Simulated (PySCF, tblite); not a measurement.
# C₄H₉NO: Lewis adducts, part 3 of 4

tblite 0.8.0 and PySCF 2.14.0. Atoms count from 0.

## 19. Single point (C₄H₁₀NO₂−): wB97X-D3(BJ)/ma-def2-TZVP in dimethylsulfoxide

Geometry: PBE0-D3(BJ)/ma-def2-SVP.

Job settings and geometry (Å):

```
{"job": {"kind": "sp", "xc": "wB97X", "basis": "ma-def2-TZVP", "d3": "d3bj", "grid": 2, "solvent": "dimethylsulfoxide"}, "charge": -1, "multiplicity": 1}
C     -2.170403    -0.687931    -0.418822
C     -0.764639    -0.231827    -0.783398
C      0.057580     0.238923     0.401235
C      1.541015     0.503849     0.031219
N      2.225315     0.964361     1.269392
O      2.151902    -0.480305    -0.549544
H     -2.750084     0.123056     0.056639
H     -2.740673    -1.026056    -1.302174
H     -2.144073    -1.527575     0.297494
H     -0.202116    -1.051856    -1.261566
H     -0.811178     0.581624    -1.527485
H     -0.390790     1.146788     0.848736
H      0.070814    -0.536836     1.186443
H      2.113509     1.975053     1.346778
H      3.212850     0.788932     1.084208
O      1.486634     1.706383    -0.880977
H      2.021747     1.360303    -1.605139
```

Output:

```text
final grid: 131960 points
cycle   1  E = -364.0597980591  dE = -4.083e-03  |g| = 4.221e-02  |ddm| = 8.468e-01
cycle   2  E = -364.0601672135  dE = -3.692e-04  |g| = 3.835e-02  |ddm| = 2.478e-01
cycle   3  E = -364.0604336229  dE = -2.664e-04  |g| = 7.738e-03  |ddm| = 4.955e-02
cycle   4  E = -364.0604590349  dE = -2.541e-05  |g| = 4.518e-03  |ddm| = 5.190e-02
cycle   5  E = -364.0604650792  dE = -6.044e-06  |g| = 7.275e-04  |ddm| = 2.082e-02
cycle   6  E = -364.0604653070  dE = -2.278e-07  |g| = 2.717e-04  |ddm| = 3.355e-03
cycle   7  E = -364.0604653356  dE = -2.857e-08  |g| = 1.220e-04  |ddm| = 1.277e-03
cycle   8  E = -364.0604653418  dE = -6.256e-09  |g| = 2.943e-05  |ddm| = 7.295e-04
converged SCF energy = -364.0604653418
```

Wall time 24 s (1 thread of Arm Neoverse V2, shared host); peak memory 1.6 GiB.

## 20. Lewis adducts: wB97X-D3(BJ)/ma-def2-TZVP

This step combines the energies above: geometries from PBE0-D3(BJ)/ma-def2-SVP, zero-point and thermal terms from PBE0-D3(BJ)/ma-def2-SVP.

Job settings and geometry (Å):

```
{"job": {"kind": "la", "atoms": [3], "partners": ["H-", "OH-"], "geom": {"xc": "PBE0", "basis": "ma-def2-SVP", "d3": "d3bj", "grid": 1}, "hess": 1, "level": {"xc": "wB97X", "basis": "ma-def2-TZVP", "d3": "d3bj", "solvents": ["dimethylsulfoxide"]}}, "charge": 0, "multiplicity": 1}
C     -2.207953    -0.420261    -0.358426
C     -0.735719    -0.438660    -0.737932
C      0.151926     0.174625     0.330754
C      1.627530     0.165015    -0.029494
N      2.448941     0.727536     0.901455
O      2.056701    -0.306776    -1.063537
H     -2.571309     0.607618    -0.196018
H     -2.830358    -0.868566    -1.147312
H     -2.394203    -0.985262     0.569493
H     -0.401739    -1.470292    -0.930501
H     -0.577269     0.099001    -1.686019
H     -0.149618     1.218360     0.531998
H      0.028161    -0.360720     1.289444
H      2.101851     1.125492     1.761530
H      3.443237     0.747312     0.717411
```

Output (the driver's rows laid out field by field):

```text
Lewis adducts, wB97X-D3(BJ)/ma-def2-TZVP // PBE0-D3(BJ)/ma-def2-SVP

row 1
  formula                 C4H10NO
  charge                  -1
  multiplicity            1
  smiles                  CCC[C@@H](N)[O-]
  kept                    yes
  pieces                  1
  point_group             C1
  partner                 H-
  start_atom              3
  bound_to                3 C 1.143
  nearest                 3 C 1.143
  parent_bonds_kept       yes
  electronic              120.9
  enthalpy                104.24
  free_energy             70.85
  solution                dimethylsulfoxide 11.13
  partner_charge          0.003

row 2
  formula                 C4H10NO2
  charge                  -1
  multiplicity            1
  smiles                  CCC[C@@](N)([O-])O
  kept                    yes
  pieces                  1
  point_group             C1
  partner                 OH-
  start_atom              3
  bound_to                3 C 1.51
  nearest                 3 C 1.51
  parent_bonds_kept       yes
  electronic              104.86
  enthalpy                98.66
  free_energy             52.95
  solution                dimethylsulfoxide -28.71
  partner_charge          -0.382
```

Run time: 38 min. Hardware: 1 thread of Arm Neoverse V2, shared host.

Some single points behind these values are not shown above.

Energy given off on binding (kJ/mol, gas phase, 298 K for the thermal columns):

| partner | nearest atom | electronic | enthalpy | free energy |
| --- | --- | --- | --- | --- |
| H- | C3, 1.14 Å | 120.9 | 104.2 | 70.8 |
| OH- | C3, 1.51 Å | 104.9 | 98.7 | 53.0 |

Enthalpies in a continuum (kJ/mol, same sign): dimethylsulfoxide: H- 11.1, OH- -28.7.

## 21. Single point (C₄H₉NO): TPSS/6-311++G(2d,2p)

Geometry: PBE0-D3(BJ)/ma-def2-SVP.

The job, as its differences from that of step 20:

```diff
@@ -1,2 +1,2 @@
-{"job": {"kind": "la", "atoms": [3], "partners": ["H-", "OH-"], "geom": {"xc": "PBE0", "basis": "ma-def2-SVP", "d3": "d3bj", "grid": 1}, "hess": 1, "level": {"xc": "wB97X", "basis": "ma-def2-TZVP", "d3": "d3bj", "solvents": ["dimethylsulfoxide"]}}, "charge": 0, "multiplicity": 1}
+{"job": {"kind": "sp", "xc": "TPSS", "basis": "6-311++G(2d,2p)", "grid": 3}, "charge": 0, "multiplicity": 1}
 C     -2.207953    -0.420261    -0.358426
```

Output:

```text
coarse grid: 53272 points
cycle   1  E = -287.7721267159  dE =  5.718e-01  |g| = 1.000e+00  |ddm| = 3.484e+00
cycle   2  E = -284.9143647344  dE =  2.858e+00  |g| = 3.001e+00  |ddm| = 1.481e+01
cycle   3  E = -287.8528707213  dE = -2.939e+00  |g| = 7.201e-01  |ddm| = 1.500e+01
cycle   4  E = -287.9704781664  dE = -1.176e-01  |g| = 2.045e-01  |ddm| = 8.886e-01
cycle   5  E = -287.9766629408  dE = -6.185e-03  |g| = 1.203e-01  |ddm| = 3.748e-01
cycle   6  E = -287.9796339626  dE = -2.971e-03  |g| = 3.260e-02  |ddm| = 1.963e-01
cycle   7  E = -287.9798772369  dE = -2.433e-04  |g| = 5.714e-03  |ddm| = 6.466e-02
cycle   8  E = -287.9798836949  dE = -6.458e-06  |g| = 2.681e-03  |ddm| = 9.522e-03
final grid: 172728 points
cycle   9  E = -287.9799704306  dE =  6.008e-06  |g| = 6.142e-03  |ddm| = 1.347e-02
cycle  10  E = -287.9799235929  dE =  4.684e-05  |g| = 1.669e-02  |ddm| = 2.156e-02
cycle  11  E = -287.9799775015  dE = -5.391e-05  |g| = 1.627e-03  |ddm| = 1.699e-02
cycle  12  E = -287.9799781076  dE = -6.060e-07  |g| = 6.299e-05  |ddm| = 2.526e-03
cycle  13  E = -287.9799781084  dE = -8.937e-10  |g| = 2.205e-05  |ddm| = 1.118e-04
converged SCF energy = -287.9799781084
```

Wall time 42 s (1 thread of Arm Neoverse V2, shared host).

## 22. Single point (C₄H₁₀NO−): TPSS/6-311++G(2d,2p)

Geometry: PBE0-D3(BJ)/ma-def2-SVP.

Job settings and geometry (Å):

```
{"job": {"kind": "sp", "xc": "TPSS", "basis": "6-311++G(2d,2p)", "grid": 3}, "charge": -1, "multiplicity": 1}
C     -2.159304    -0.666844    -0.390187
C     -0.758114    -0.233054    -0.797525
C      0.109217     0.250081     0.349816
C      1.562035     0.538005    -0.114590
N      2.285458     1.055645     1.102915
O      2.141302    -0.479846    -0.715251
H     -2.714836     0.155053     0.094944
H     -2.759025    -1.007374    -1.252899
H     -2.120316    -1.499259     0.333377
H     -0.211932    -1.060184    -1.282057
H     -0.824513     0.569086    -1.557078
H     -0.327960     1.150183     0.823748
H      0.159933    -0.541113     1.125344
H      3.235188     1.228747     0.768994
H      2.401795     0.225647     1.692827
H      1.478964     1.476123    -0.761522
```

Output:

```text
coarse grid: 55744 points
cycle   1  E = -288.2443484732  dE =  4.262e-01  |g| = 1.174e+00  |ddm| = 3.257e+00
cycle   2  E = -277.9834366413  dE =  1.026e+01  |g| = 3.567e+00  |ddm| = 1.063e+03
cycle   3  E = -288.2974557266  dE = -1.031e+01  |g| = 9.988e-01  |ddm| = 1.063e+03
cycle   4  E = -288.5153579890  dE = -2.179e-01  |g| = 4.036e-01  |ddm| = 1.777e+00
cycle   5  E = -288.5502628994  dE = -3.490e-02  |g| = 2.717e-01  |ddm| = 2.803e+00
cycle   6  E = -288.5598001212  dE = -9.537e-03  |g| = 1.521e-01  |ddm| = 4.490e+00
cycle   7  E = -288.5648313370  dE = -5.031e-03  |g| = 2.574e-02  |ddm| = 2.338e+00
cycle   8  E = -288.5649582501  dE = -1.269e-04  |g| = 1.025e-02  |ddm| = 2.353e-01
cycle   9  E = -288.5649754405  dE = -1.719e-05  |g| = 4.893e-03  |ddm| = 9.004e-02
cycle  10  E = -288.5649807721  dE = -5.332e-06  |g| = 8.549e-04  |ddm| = 6.993e-02
final grid: 182536 points
cycle  11  E = -288.5650923180  dE =  1.100e-07  |g| = 1.683e-03  |ddm| = 4.275e-02
cycle  12  E = -288.5650893961  dE =  2.922e-06  |g| = 4.087e-03  |ddm| = 5.664e-02
cycle  13  E = -288.5650927863  dE = -3.390e-06  |g| = 8.735e-04  |ddm| = 5.714e-02
cycle  14  E = -288.5650929597  dE = -1.734e-07  |g| = 7.328e-05  |ddm| = 1.487e-02
cycle  15  E = -288.5650929610  dE = -1.249e-09  |g| = 2.297e-05  |ddm| = 1.164e-03
converged SCF energy = -288.5650929610
```

It took 51 s on 1 thread of Arm Neoverse V2, shared host.

## 23. Single point (H−): TPSS/aug-cc-pVQZ

Geometry: atom.

Job settings and geometry (Å):

```
{"job": {"kind": "sp", "xc": "TPSS", "basis": "aug-cc-pVQZ", "grid": 3}, "charge": -1, "multiplicity": 1}
H      0.000000     0.000000     0.000000
```

Output:

```text
coarse grid: 2472 points
cycle   1  E = -0.4674313728  dE = -2.180e-02  |g| = 2.664e-01  |ddm| = 6.662e-01
cycle   2  E = -0.3890061869  dE =  7.843e-02  |g| = 2.192e-01  |ddm| = 3.610e+00
cycle   3  E = -0.5280648418  dE = -1.391e-01  |g| = 1.017e-01  |ddm| = 3.025e+00
cycle   4  E = -0.5317825753  dE = -3.718e-03  |g| = 6.900e-02  |ddm| = 1.925e-01
cycle   5  E = -0.5352195384  dE = -3.437e-03  |g| = 1.279e-02  |ddm| = 1.813e-01
cycle   6  E = -0.5353501183  dE = -1.306e-04  |g| = 1.076e-03  |ddm| = 4.439e-02
cycle   7  E = -0.5353506430  dE = -5.247e-07  |g| = 6.158e-04  |ddm| = 7.366e-03
final grid: 9808 points
cycle   8  E = -0.5353424275  dE =  4.202e-07  |g| = 9.203e-04  |ddm| = 6.914e-03
cycle   9  E = -0.5353414830  dE =  9.445e-07  |g| = 1.373e-03  |ddm| = 1.047e-02
cycle  10  E = -0.5353431944  dE = -1.711e-06  |g| = 2.294e-06  |ddm| = 6.253e-03
cycle  11  E = -0.5353431944  dE = -5.725e-12  |g| = 3.399e-07  |ddm| = 1.680e-05
converged SCF energy = -0.5353431944
```

It took 0.18 s on 1 thread of Arm Neoverse V2, shared host.

## 24. Single point (C₄H₁₀NO−): TPSS/6-311++G(2d,2p) in tetrahydrofuran

Geometry: PBE0-D3(BJ)/ma-def2-SVP.

Job settings and geometry (Å):

```
{"job": {"kind": "sp", "xc": "TPSS", "basis": "6-311++G(2d,2p)", "grid": 3, "solvent": "tetrahydrofuran"}, "charge": -1, "multiplicity": 1}
C     -2.159304    -0.666844    -0.390187
C     -0.758114    -0.233054    -0.797525
C      0.109217     0.250081     0.349816
C      1.562035     0.538005    -0.114590
N      2.285458     1.055645     1.102915
O      2.141302    -0.479846    -0.715251
H     -2.714836     0.155053     0.094944
H     -2.759025    -1.007374    -1.252899
H     -2.120316    -1.499259     0.333377
H     -0.211932    -1.060184    -1.282057
H     -0.824513     0.569086    -1.557078
H     -0.327960     1.150183     0.823748
H      0.159933    -0.541113     1.125344
H      3.235188     1.228747     0.768994
H      2.401795     0.225647     1.692827
H      1.478964     1.476123    -0.761522
```

Output:

```text
final grid: 182536 points
cycle   1  E = -288.6491232465  dE = -2.376e-03  |g| = 1.080e-01  |ddm| = 4.400e+00
cycle   2  E = -288.6337817814  dE =  1.534e-02  |g| = 2.970e-01  |ddm| = 5.530e+00
cycle   3  E = -288.6518816622  dE = -1.810e-02  |g| = 2.287e-02  |ddm| = 4.068e+00
cycle   4  E = -288.6520008523  dE = -1.192e-04  |g| = 8.366e-03  |ddm| = 1.544e-01
cycle   5  E = -288.6520144868  dE = -1.363e-05  |g| = 1.732e-03  |ddm| = 2.564e-02
cycle   6  E = -288.6520149966  dE = -5.097e-07  |g| = 8.163e-04  |ddm| = 3.626e-03
cycle   7  E = -288.6520151436  dE = -1.470e-07  |g| = 1.077e-04  |ddm| = 3.657e-03
cycle   8  E = -288.6520151461  dE = -2.492e-09  |g| = 4.669e-05  |ddm| = 7.652e-04
converged SCF energy = -288.6520151461
```

Run time: 33 s. Hardware: 1 thread of Arm Neoverse V2, shared host; peak memory 1.3 GiB.

## 25. Single point (C₄H₉NO): TPSS/6-311++G(2d,2p) in tetrahydrofuran

Geometry: PBE0-D3(BJ)/ma-def2-SVP.

Job settings and geometry (Å):

```
{"job": {"kind": "sp", "xc": "TPSS", "basis": "6-311++G(2d,2p)", "grid": 3, "solvent": "tetrahydrofuran"}, "charge": 0, "multiplicity": 1}
C     -2.207953    -0.420261    -0.358426
C     -0.735719    -0.438660    -0.737932
C      0.151926     0.174625     0.330754
C      1.627530     0.165015    -0.029494
N      2.448941     0.727536     0.901455
O      2.056701    -0.306776    -1.063537
H     -2.571309     0.607618    -0.196018
H     -2.830358    -0.868566    -1.147312
H     -2.394203    -0.985262     0.569493
H     -0.401739    -1.470292    -0.930501
H     -0.577269     0.099001    -1.686019
H     -0.149618     1.218360     0.531998
H      0.028161    -0.360720     1.289444
H      2.101851     1.125492     1.761530
H      3.443237     0.747312     0.717411
```

Output:

```text
final grid: 172728 points
cycle   1  E = -287.9896960738  dE = -9.379e-05  |g| = 8.820e-02  |ddm| = 5.153e-01
cycle   2  E = -287.9792387775  dE =  1.046e-02  |g| = 2.505e-01  |ddm| = 4.044e-01
cycle   3  E = -287.9913931140  dE = -1.215e-02  |g| = 1.174e-02  |ddm| = 2.801e-01
cycle   4  E = -287.9914258482  dE = -3.273e-05  |g| = 4.564e-03  |ddm| = 2.910e-02
cycle   5  E = -287.9914303789  dE = -4.531e-06  |g| = 8.877e-04  |ddm| = 5.874e-03
cycle   6  E = -287.9914305058  dE = -1.268e-07  |g| = 4.846e-04  |ddm| = 9.374e-04
cycle   7  E = -287.9914305537  dE = -4.789e-08  |g| = 6.386e-05  |ddm| = 3.845e-04
cycle   8  E = -287.9914305544  dE = -7.824e-10  |g| = 2.362e-05  |ddm| = 9.971e-05
converged SCF energy = -287.9914305544
```

Run time: 30 s. Hardware: 1 thread of Arm Neoverse V2, shared host; peak memory 1.2 GiB.

## 26. Single point (H−): TPSS/aug-cc-pVQZ in tetrahydrofuran

Geometry: atom.

Job settings and geometry (Å):

```
{"job": {"kind": "sp", "xc": "TPSS", "basis": "aug-cc-pVQZ", "grid": 3, "solvent": "tetrahydrofuran"}, "charge": -1, "multiplicity": 1}
H      0.000000     0.000000     0.000000
```

Output:

```text
final grid: 9808 points
cycle   1  E = -0.6367392211  dE = -2.180e-02  |g| = 1.118e-01  |ddm| = 9.620e-01
cycle   2  E = -0.6405422180  dE = -3.803e-03  |g| = 4.311e-02  |ddm| = 3.824e-01
cycle   3  E = -0.6418685083  dE = -1.326e-03  |g| = 6.431e-03  |ddm| = 1.503e-01
cycle   4  E = -0.6418835555  dE = -1.505e-05  |g| = 1.332e-04  |ddm| = 1.232e-02
cycle   5  E = -0.6418835674  dE = -1.188e-08  |g| = 1.128e-05  |ddm| = 8.570e-04
cycle   6  E = -0.6418835674  dE = -5.949e-11  |g| = 6.679e-07  |ddm| = 8.192e-05
converged SCF energy = -0.6418835674
```

Wall time 0.16 s (1 thread of Arm Neoverse V2, shared host).

## 27. Single point (C₄H₁₀NO₂−): TPSS/6-311++G(2d,2p)

Geometry: PBE0-D3(BJ)/ma-def2-SVP.

Job settings and geometry (Å):

```
{"job": {"kind": "sp", "xc": "TPSS", "basis": "6-311++G(2d,2p)", "grid": 3}, "charge": -1, "multiplicity": 1}
C     -2.170403    -0.687931    -0.418822
C     -0.764639    -0.231827    -0.783398
C      0.057580     0.238923     0.401235
C      1.541015     0.503849     0.031219
N      2.225315     0.964361     1.269392
O      2.151902    -0.480305    -0.549544
H     -2.750084     0.123056     0.056639
H     -2.740673    -1.026056    -1.302174
H     -2.144073    -1.527575     0.297494
H     -0.202116    -1.051856    -1.261566
H     -0.811178     0.581624    -1.527485
H     -0.390790     1.146788     0.848736
H      0.070814    -0.536836     1.186443
H      2.113509     1.975053     1.346778
H      3.212850     0.788932     1.084208
O      1.486634     1.706383    -0.880977
H      2.021747     1.360303    -1.605139
```

Output:

```text
coarse grid: 60920 points
cycle   1  E = -363.4718103490  dE =  6.452e-01  |g| = 1.341e+00  |ddm| = 4.204e+00
cycle   2  E = -354.2887871476  dE =  9.183e+00  |g| = 4.563e+00  |ddm| = 1.719e+03
cycle   3  E = -363.6397399975  dE = -9.351e+00  |g| = 8.944e-01  |ddm| = 1.719e+03
cycle   4  E = -363.8169680620  dE = -1.772e-01  |g| = 3.741e-01  |ddm| = 4.733e+00
cycle   5  E = -363.8399641185  dE = -2.300e-02  |g| = 2.012e-01  |ddm| = 1.772e+00
cycle   6  E = -363.8458032734  dE = -5.839e-03  |g| = 9.207e-02  |ddm| = 2.095e+00
cycle   7  E = -363.8474083187  dE = -1.605e-03  |g| = 1.867e-02  |ddm| = 7.390e-01
cycle   8  E = -363.8474710591  dE = -6.274e-05  |g| = 7.244e-03  |ddm| = 1.534e-01
cycle   9  E = -363.8474817495  dE = -1.069e-05  |g| = 2.026e-03  |ddm| = 6.403e-02
cycle  10  E = -363.8474824352  dE = -6.857e-07  |g| = 1.149e-03  |ddm| = 4.145e-02
final grid: 196624 points
cycle  11  E = -363.8476243666  dE =  1.975e-07  |g| = 2.223e-03  |ddm| = 7.194e-02
cycle  12  E = -363.8476213783  dE =  2.988e-06  |g| = 4.513e-03  |ddm| = 4.567e-02
cycle  13  E = -363.8476253300  dE = -3.952e-06  |g| = 4.157e-04  |ddm| = 2.821e-02
cycle  14  E = -363.8476253653  dE = -3.534e-08  |g| = 8.362e-05  |ddm| = 1.358e-03
cycle  15  E = -363.8476253664  dE = -1.038e-09  |g| = 3.923e-05  |ddm| = 8.332e-04
converged SCF energy = -363.8476253664
```

Run time: 65 s. Hardware: 1 thread of Arm Neoverse V2, shared host.

## 28. Single point (HO−): TPSS/6-311++G(2d,2p)

Geometry: PBE0-D3(BJ)/ma-def2-SVP.

Job settings and geometry (Å):

```
{"job": {"kind": "sp", "xc": "TPSS", "basis": "6-311++G(2d,2p)", "grid": 3}, "charge": -1, "multiplicity": 1}
O     -0.080164    -0.301277     0.352455
H      0.085667     0.303806    -0.380751
```

Output:

```text
coarse grid: 7656 points
cycle   1  E = -75.5532938019  dE =  1.464e-01  |g| = 1.133e+00  |ddm| = 7.410e-01
cycle   2  E = -71.8319134433  dE =  3.721e+00  |g| = 3.080e+00  |ddm| = 1.014e+01
cycle   3  E = -75.7842163672  dE = -3.952e+00  |g| = 4.030e-01  |ddm| = 1.005e+01
cycle   4  E = -75.8278207399  dE = -4.360e-02  |g| = 5.023e-02  |ddm| = 3.861e-01
cycle   5  E = -75.8282392378  dE = -4.185e-04  |g| = 1.839e-02  |ddm| = 7.515e-02
cycle   6  E = -75.8283012323  dE = -6.199e-05  |g| = 4.223e-03  |ddm| = 1.822e-02
cycle   7  E = -75.8283046890  dE = -3.457e-06  |g| = 7.769e-04  |ddm| = 2.827e-03
final grid: 23896 points
cycle   8  E = -75.8283159799  dE =  9.430e-07  |g| = 2.378e-03  |ddm| = 2.037e-03
cycle   9  E = -75.8283083860  dE =  7.594e-06  |g| = 6.731e-03  |ddm| = 5.782e-03
cycle  10  E = -75.8283170634  dE = -8.677e-06  |g| = 1.666e-05  |ddm| = 4.292e-03
cycle  11  E = -75.8283170635  dE = -6.725e-11  |g| = 7.540e-07  |ddm| = 2.009e-05
converged SCF energy = -75.8283170635
```

It took 0.42 s on 1 thread of Arm Neoverse V2, shared host.

## 29. Single point (C4H10NO2−): TPSS/6-311++G(2d,2p) in tetrahydrofuran

Geometry: PBE0-D3(BJ)/ma-def2-SVP.

Job settings and geometry (Å):

```
{"job": {"kind": "sp", "xc": "TPSS", "basis": "6-311++G(2d,2p)", "grid": 3, "solvent": "tetrahydrofuran"}, "charge": -1, "multiplicity": 1}
C     -2.170403    -0.687931    -0.418822
C     -0.764639    -0.231827    -0.783398
C      0.057580     0.238923     0.401235
C      1.541015     0.503849     0.031219
N      2.225315     0.964361     1.269392
O      2.151902    -0.480305    -0.549544
H     -2.750084     0.123056     0.056639
H     -2.740673    -1.026056    -1.302174
H     -2.144073    -1.527575     0.297494
H     -0.202116    -1.051856    -1.261566
H     -0.811178     0.581624    -1.527485
H     -0.390790     1.146788     0.848736
H      0.070814    -0.536836     1.186443
H      2.113509     1.975053     1.346778
H      3.212850     0.788932     1.084208
O      1.486634     1.706383    -0.880977
H      2.021747     1.360303    -1.605139
```

Output:

```text
final grid: 196624 points
cycle   1  E = -363.9309230417  dE = -2.178e-03  |g| = 7.880e-02  |ddm| = 5.660e+00
cycle   2  E = -363.9256810503  dE =  5.242e-03  |g| = 1.815e-01  |ddm| = 1.452e+00
cycle   3  E = -363.9323905071  dE = -6.709e-03  |g| = 2.119e-02  |ddm| = 1.067e+00
cycle   4  E = -363.9324782029  dE = -8.770e-05  |g| = 7.431e-03  |ddm| = 6.694e-02
cycle   5  E = -363.9324886144  dE = -1.041e-05  |g| = 1.529e-03  |ddm| = 2.072e-02
cycle   6  E = -363.9324889414  dE = -3.269e-07  |g| = 8.441e-04  |ddm| = 3.871e-03
cycle   7  E = -363.9324890747  dE = -1.333e-07  |g| = 1.678e-04  |ddm| = 1.909e-03
cycle   8  E = -363.9324890796  dE = -4.874e-09  |g| = 7.629e-05  |ddm| = 2.882e-04
converged SCF energy = -363.9324890796
```

Wall time 41 s (1 thread of Arm Neoverse V2, shared host); peak memory 1.4 GiB.

## 30. Single point (HO−): TPSS/6-311++G(2d,2p) in tetrahydrofuran

Geometry: PBE0-D3(BJ)/ma-def2-SVP.

Job settings and geometry (Å):

```
{"job": {"kind": "sp", "xc": "TPSS", "basis": "6-311++G(2d,2p)", "grid": 3, "solvent": "tetrahydrofuran"}, "charge": -1, "multiplicity": 1}
O     -0.080164    -0.301277     0.352455
H      0.085667     0.303806    -0.380751
```

Output:

```text
final grid: 23896 points
cycle   1  E = -75.9454897434  dE =  1.010e-04  |g| = 9.538e-02  |ddm| = 2.395e-01
cycle   2  E = -75.9341614474  dE =  1.133e-02  |g| = 2.627e-01  |ddm| = 2.029e-01
cycle   3  E = -75.9473270871  dE = -1.317e-02  |g| = 5.062e-03  |ddm| = 1.447e-01
cycle   4  E = -75.9473318988  dE = -4.812e-06  |g| = 1.261e-03  |ddm| = 3.991e-03
cycle   5  E = -75.9473322053  dE = -3.065e-07  |g| = 7.266e-05  |ddm| = 7.272e-04
cycle   6  E = -75.9473322063  dE = -9.772e-10  |g| = 1.666e-05  |ddm| = 3.587e-05
converged SCF energy = -75.9473322063
```

Wall time 0.32 s (1 thread of Arm Neoverse V2, shared host).

(Part 3 of 4 ends here.)
